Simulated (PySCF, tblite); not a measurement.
# C2H8GeNSi radical: geometry, infrared bands and EPR parameters

Wanted: the infrared bands and EPR parameters of C2H8GeNSi radical (`C1[CH2][GeH2][SiH]N1`), by calculation.

The runs use tblite 0.8.0 and PySCF 2.14.0, with density-fitted response routines of our own; the level of theory stands in each step. All values are computed, except where a source is named. Atoms are numbered from 0 throughout.

## 1. The molecule as given

13 atoms, charge 0, multiplicity 2; geometry from: force field or distance geometry start.

Bonds of the start (Å): C0–C1 1.49, C1–Ge2 1.97, Ge2–Si3 2.36, Si3–N4 1.82, N4–C0 1.44, C0–H5 1.13, C0–H6 1.12, C1–H7 1.08, C1–H8 1.11, Ge2–H9 1.52, Ge2–H10 1.52, Si3–H11 1.49, N4–H12 1.03.

## 2. Relaxing the molecule with GFN2-xTB

The job: settings as JSON, then the geometry in Å.

```
{"job": {"kind": "relax", "xc": "GFN2-xTB", "basis": "xTB"}, "charge": 0, "multiplicity": 2}
C     -0.948700    -0.591900     0.297200
C      0.347000    -1.106600    -0.215800
Ge     1.503500     0.462200     0.042000
Si    -0.340400     1.884600    -0.327200
N     -1.442500     0.458900    -0.548500
H     -1.692900    -1.437100     0.301000
H     -0.879200    -0.164500     1.328900
H      0.363700    -1.431900    -1.249200
H      0.767600    -1.901700     0.436900
H      2.554000     0.600600    -1.041300
H      1.984800     0.627100     1.472200
H     -0.684500     2.395300     1.027400
H     -1.536900     0.205400    -1.541300
```

Launch:

```bash
$ OMP_NUM_THREADS=1 python probes_run.py task.json out
```

The driver reads the jobs from task.json and runs them one after another.

The program printed:

```text
step      E/eV     max force
  0    -404.72172    2.509
  1    -404.90171    1.025
  2    -404.98483    0.653
  3    -405.03894    0.624
  4    -405.07649    0.466
  5    -405.10563    0.368
  6    -405.13231    0.437
  7    -405.16303    0.505
  8    -405.18948    0.398
  9    -405.20603    0.305
 10    -405.21569    0.321
 11    -405.22507    0.323
 12    -405.23463    0.287
 13    -405.24114    0.208
 14    -405.24492    0.155
 15    -405.24786    0.146
 16    -405.25128    0.154
 17    -405.25520    0.182
 18    -405.25891    0.188
 19    -405.26184    0.136
 20    -405.26415    0.123
 21    -405.26622    0.115
 22    -405.26831    0.126
 23    -405.27060    0.120
 24    -405.27296    0.129
 25    -405.27502    0.127
 26    -405.27668    0.094
 27    -405.27803    0.093
 28    -405.27917    0.084
 29    -405.28016    0.087
 30    -405.28114    0.084
 31    -405.28237    0.125
 32    -405.28397    0.147
 33    -405.28545    0.123
 34    -405.28633    0.071
 35    -405.28674    0.040
 36    -405.28697    0.035
 37    -405.28719    0.044
 38    -405.28743    0.046
 39    -405.28766    0.035
 40    -405.28783    0.026
 41    -405.28794    0.024
 42    -405.28803    0.029
 43    -405.28810    0.028
 44    -405.28818    0.020
 45    -405.28826    0.023
 46    -405.28834    0.024
 47    -405.28844    0.033
 48    -405.28854    0.028
 49    -405.28863    0.024
 50    -405.28872    0.032
 51    -405.28882    0.039
 52    -405.28896    0.036
 53    -405.28913    0.031
 54    -405.28928    0.027
 55    -405.28940    0.026
 56    -405.28954    0.038
 57    -405.28973    0.047
 58    -405.29001    0.047
 59    -405.29038    0.053
 60    -405.29085    0.061
 61    -405.29150    0.076
 62    -405.28990    0.460
 63    -405.29259    0.116
 64    -405.29334    0.060
 65    -405.27755    1.171
 66    -405.29418    0.068
 67    -405.29474    0.066
 68    -405.28812    1.015
 69    -405.29681    0.074
 70    -405.29805    0.118
 71    -405.28982    1.090
 72    -405.30028    0.147
 73    -405.30147    0.183
 74    -405.30169    0.699
 75    -405.30461    0.241
 76    -405.30578    0.240
 77    -405.30982    0.577
 78    -405.31333    0.163
 79    -405.31645    0.096
 80    -405.31836    0.648
 81    -405.32381    0.135
 82    -405.32652    0.141
 83    -405.32256    0.840
 84    -405.33166    0.113
 85    -405.33335    0.111
 86    -405.33600    0.326
 87    -405.33754    0.218
 88    -405.33866    0.073
 89    -405.33982    0.063
 90    -405.34048    0.058
 91    -405.34105    0.069
 92    -405.34156    0.060
 93    -405.34198    0.060
 94    -405.34229    0.043
 95    -405.34252    0.074
 96    -405.34283    0.057
 97    -405.34340    0.054
 98    -405.34412    0.040
 99    -405.34482    0.041
100    -405.34526    0.038
101    -405.34549    0.038
102    -405.34568    0.034
103    -405.34587    0.029
104    -405.34604    0.031
105    -405.34616    0.020
106    -405.34623    0.018
107    -405.34628    0.018
108    -405.34634    0.021
109    -405.34640    0.023
110    -405.34646    0.021
111    -405.34651    0.017
112    -405.34655    0.013
113    -405.34658    0.011
114    -405.34660    0.009
```

Along the way: (not every step is listed) (the energy doesn't fall at every step)

```tsv
step	energy from step 0 (eV)	largest force (eV/Å)
0	0.0000	2.5090
1	-0.1800	1.0252
2	-0.2631	0.6531
3	-0.3172	0.6237
4	-0.3548	0.4656
5	-0.3839	0.3682
6	-0.4106	0.4367
7	-0.4413	0.5049
8	-0.4678	0.3984
18	-0.5372	0.1878
28	-0.5575	0.0841
38	-0.5657	0.0463
48	-0.5668	0.0282
58	-0.5683	0.0468
68	-0.5664	1.0152
78	-0.5916	0.1634
88	-0.6169	0.0730
98	-0.6224	0.0395
108	-0.6246	0.0210
109	-0.6247	0.0227
110	-0.6247	0.0212
111	-0.6248	0.0166
112	-0.6248	0.0132
113	-0.6249	0.0114
114	-0.6249	0.0093
```

Close pairs (by a distance rule), those that changed most:

```tsv
bond	before (Å)	after (Å)	change (Å)
Si3–N4	1.816	1.721	-0.095
C0–C1	1.486	1.524	+0.039
C0–H5	1.126	1.098	-0.028
C1–Ge2	1.966	1.991	+0.025
N4–H12	1.029	1.006	-0.023
C1–H8	1.111	1.089	-0.022
C0–H6	1.119	1.103	-0.016
Ge2–Si3	2.358	2.342	-0.016
```

The final coordinates are the input of the step that follows.

## 3. Infrared spectrum with GFN2-xTB

The job: settings as JSON, then the geometry in Å.

```
{"job": {"kind": "ir", "xc": "GFN2-xTB", "basis": "xTB"}, "charge": 0, "multiplicity": 2}
C     -0.949773    -0.785245     0.171473
C      0.507798    -1.064475    -0.176967
Ge     1.554442     0.594865     0.160601
Si    -0.282954     1.795570    -0.656421
N     -1.373994     0.516686    -0.288001
H     -1.600799    -1.558200    -0.258193
H     -1.068129    -0.835482     1.266844
H      0.578694    -1.293294    -1.242993
H      0.845826    -1.945649     0.366533
H      2.797863     0.490504    -0.699966
H      2.145105     0.517829     1.565963
H     -0.785448     2.947888     0.119699
H     -2.373019     0.619489    -0.346300
```

The program printed:

```text
mode    cm-1     km/mol
  1      76.2      1.92
  2     162.3      0.59
  3     234.8      6.43
  4     283.7     12.87
  5     330.8     80.64
  6     362.8      4.71
  7     467.8     27.74
  8     470.9     70.96
  9     516.2    107.64
 10     568.4     80.52
 11     597.8    158.56
 12     626.5     29.60
 13     767.7     96.48
 14     798.3     79.67
 15     863.7    371.21
 16     955.8     21.76
 17     983.2     16.99
 18    1123.4     51.23
 19    1157.3     10.16
 20    1176.6     10.52
 21    1272.1     34.53
 22    1275.0     19.89
 23    1370.1      9.28
 24    1468.4      0.48
 25    1505.2      1.00
 26    1760.5    493.69
 27    1896.1    612.07
 28    2093.2    464.57
 29    2819.2     71.54
 30    2892.8     92.95
 31    2946.3     59.71
 32    2986.2     39.45
 33    3474.9      1.19
```

Which atoms move in the most intense modes:

```tsv
cm⁻¹	km/mol	atoms
516	107.6	H10 51 %, C1 12 %, H7 12 %
598	158.6	H11 71 %, H9 15 %
768	96.5	H8 28 %, C1 20 %, H7 13 %
864	371.2	H9 54 %, H10 43 %
1760	493.7	H10 89 %
1896	612.1	H9 89 %
2093	464.6	H11 97 %
2893	93.0	H5 85 %
```

## 4. g tensor and hyperfine couplings: B3LYP/def2-TZVP-core+pcH-1

Same as in step 3 but for these lines:

```diff
@@ -1,2 +1,2 @@
-{"job": {"kind": "ir", "xc": "GFN2-xTB", "basis": "xTB"}, "charge": 0, "multiplicity": 2}
+{"job": {"kind": "epr", "basis": "pcH-1"}, "charge": 0, "multiplicity": 2}
 C     -0.949773    -0.785245     0.171473
```

Method: UKS B3LYP, def2-TZVP-core on Ge, pcH-1 on C H N Si, non-relativistic, mean-field spin-orbit, GIAO.

The program printed:

```text
UKS, coarse grid
  cycle   1  E = -2502.22148054  |g| = 1.35e+00
  cycle   2  E = -2502.07204772  |g| = 1.01e+00
  cycle   3  E = -2502.23129721  |g| = 5.04e-01
  cycle   4  E = -2502.31974540  |g| = 1.43e-01
  cycle   5  E = -2502.32675703  |g| = 3.06e-02
  cycle   6  E = -2502.32708395  |g| = 8.57e-03
  cycle   7  E = -2502.32712465  |g| = 2.16e-03
  cycle   8  E = -2502.32712638  |g| = 9.20e-04
UKS, final grid
  cycle   1  E = -2502.32712141  |g| = 1.08e-03
  cycle   2  E = -2502.32712088  |g| = 1.71e-03
  cycle   3  E = -2502.32712196  |g| = 1.70e-04
  cycle   4  E = -2502.32712198  |g| = 1.02e-04
  cycle   5  E = -2502.32712198  |g| = 2.88e-05
E = -2502.32712198 Eh   <S^2> = 0.7532 (exact 0.7500)
g shifts (ppm)      1          2          3
  rmc          -161       -161       -161
  gc             48         51         44
  oz_so        -512       1530       2627
  total        -625       1421       2510
hyperfine (MHz)  atom isotope    a_iso     a_fc   dipolar eigenvalues
    0   13C       0.18       0.18     -1.14     -0.95      2.09
    1   13C       6.04       5.99     -1.26     -0.55      1.80
    2  73Ge     -33.40     -33.68     -6.16      2.56      3.60
    3  29Si    -508.84    -509.57   -117.89     57.32     60.57
    4   14N      18.03      18.01    -11.93    -11.58     23.51
    5    1H       4.63       4.63     -2.38     -2.13      4.51
    6    1H      41.13      41.13     -1.83     -1.53      3.36
    7    1H       2.53       2.52     -1.73     -1.25      2.98
    8    1H      -0.90      -0.91     -0.98     -0.90      1.88
    9    1H      -6.41      -6.41     -1.94     -1.00      2.94
   10    1H      56.27      56.25     -1.42     -0.32      1.74
   11    1H     138.85     138.84     -6.17      0.84      5.34
   12    1H     -16.52     -16.56    -13.02     -5.17     18.19
```

It took 2.5 min on 1 thread of Arm Neoverse V1, shared host; peak memory 1.1 GiB.

Principal g values 2.00169, 2.00374, 2.00483; g(iso) = 2.00342, against 2.00232 for a free electron.

Mean a(iso) over the nuclei that a row names, and the largest dipolar term of the row (other rows stand at the frozen geometry):

```tsv
nuclei	isotope	a(iso) (MHz)	a(iso) (G, at g = 2.0023)	largest dipolar term (MHz)
Si3	29Si	-508.8	-181.6	-117.9
H11	1H	138.8	49.5	-6.2
Ge2	73Ge	-33.4	-11.9	-6.2
H9, H10	1H	24.9	8.9	2.9
H5, H6	1H	22.9	8.2	4.5
N4	14N	18.0	6.4	23.5
H12	1H	-16.5	-5.9	18.2
C1	13C	6.0	2.2	1.8
H7, H8	1H	0.8	0.3	3.0
C0	13C	0.2	0.1	2.1
```

Mulliken spin populations:

C0 -0.01; C1 0.00; Ge2 0.04; Si3 0.66; N4 0.19; H5 0.00; H6 0.02; H7 0.00; H8 0.00; H9 0.00; H10 0.03; H11 0.07; H12 -0.01

In first order the couplings over 0.8 MHz of 1H, 14N give 324 distinct lines over 103.0 G, if the averaged nuclei exchange fast; the same motion can average rows kept apart here too.

The fields below are evaluated on a grid from the run's orbitals.

ELF in a plane through or near 7 of the atoms.

Values, 10 rows by 14 columns:
```
0.00 0.00 0.00 0.00 0.00 0.00 0.00 0.00 0.00 0.00 0.00 0.00 0.00 0.00
0.00 0.00 0.00 0.00 0.12 0.60 0.51 0.02 0.00 0.00 0.00 0.00 0.00 0.00
0.00 0.00 0.00 0.03 0.90 1.00 1.00 0.29 0.06 0.05 0.01 0.00 0.00 0.00
0.00 0.00 0.00 0.00 0.05 0.45 0.18 0.57 0.83 0.40 0.21 0.09 0.01 0.00
0.00 0.00 0.23 0.92 0.85 0.77 0.72 0.53 0.34 0.71 0.44 0.51 0.08 0.00
0.00 0.00 0.06 0.64 0.48 0.85 0.58 0.53 0.80 0.27 0.24 0.16 0.02 0.00
0.00 0.00 0.00 0.03 0.88 0.97 0.55 0.60 0.89 0.49 0.02 0.00 0.00 0.00
0.00 0.00 0.00 0.03 0.90 0.90 0.08 0.40 0.97 0.84 0.03 0.00 0.00 0.00
0.00 0.00 0.00 0.00 0.00 0.00 0.00 0.00 0.01 0.00 0.00 0.00 0.00 0.00
0.00 0.00 0.00 0.00 0.00 0.00 0.00 0.00 0.00 0.00 0.00 0.00 0.00 0.00
```
The map spans 10.6 Å across and 10.9 Å up, centred on the molecule. Atoms in the plane (x, y in Å): C0 (-0.9, -0.9), Ge2 (1.5, 0.7), N4 (-1.4, 0.4), H5 (-1.5, -1.7), H8 (1.0, -1.9), H11 (-1.0, 2.9), H12 (-2.4, 0.4).

On the surface of density 0.002 e/bohr³ the electrostatic potential runs from -0.38 V near N4 to 1.70 V near H12.

The spin density lies nearest to Si3 54 %; N4 18 %; H11 12 %; Ge2 6 %.

## 5. Outcome

| quantity | value |
| --- | --- |
| strongest single infrared mode (GFN2-xTB) | 1896 cm⁻¹, 612 km/mol |
| zero-point energy (GFN2-xTB) | 57.6 kcal/mol |
| g(iso) (B3LYP) | 2.00342 |
| ⟨S²⟩ | 0.753 (exact 0.75) |
| largest a(iso) (averaged by class) | 29Si on Si3, -508.8 MHz |
| potential on the surface of density 0.002 e/bohr³, 1st and 99th percentile | -0.38 V and 1.70 V |

In words: The optimisation took 114 steps and gained 0.625 eV; among the close pairs (by a distance rule), Si3–N4 changed most, from 1.816 to 1.721 Å. No mode is imaginary among the 33: a minimum at this level. The strongest single mode, at 1896 cm⁻¹, moves mainly H9. GFN2-xTB is a fitted tight-binding method: band positions and strengths are rough. Its intensities can rank the bands wrongly. Si3 carries the largest spin population, 0.66 e. The isotropic g lies 1.1 ppt above the free-electron value. The hyperfine terms hold no scalar relativity, which the heavier nuclei need. The conformer search found further structures of the same energy, which may be mirror or relabelled copies of this one.
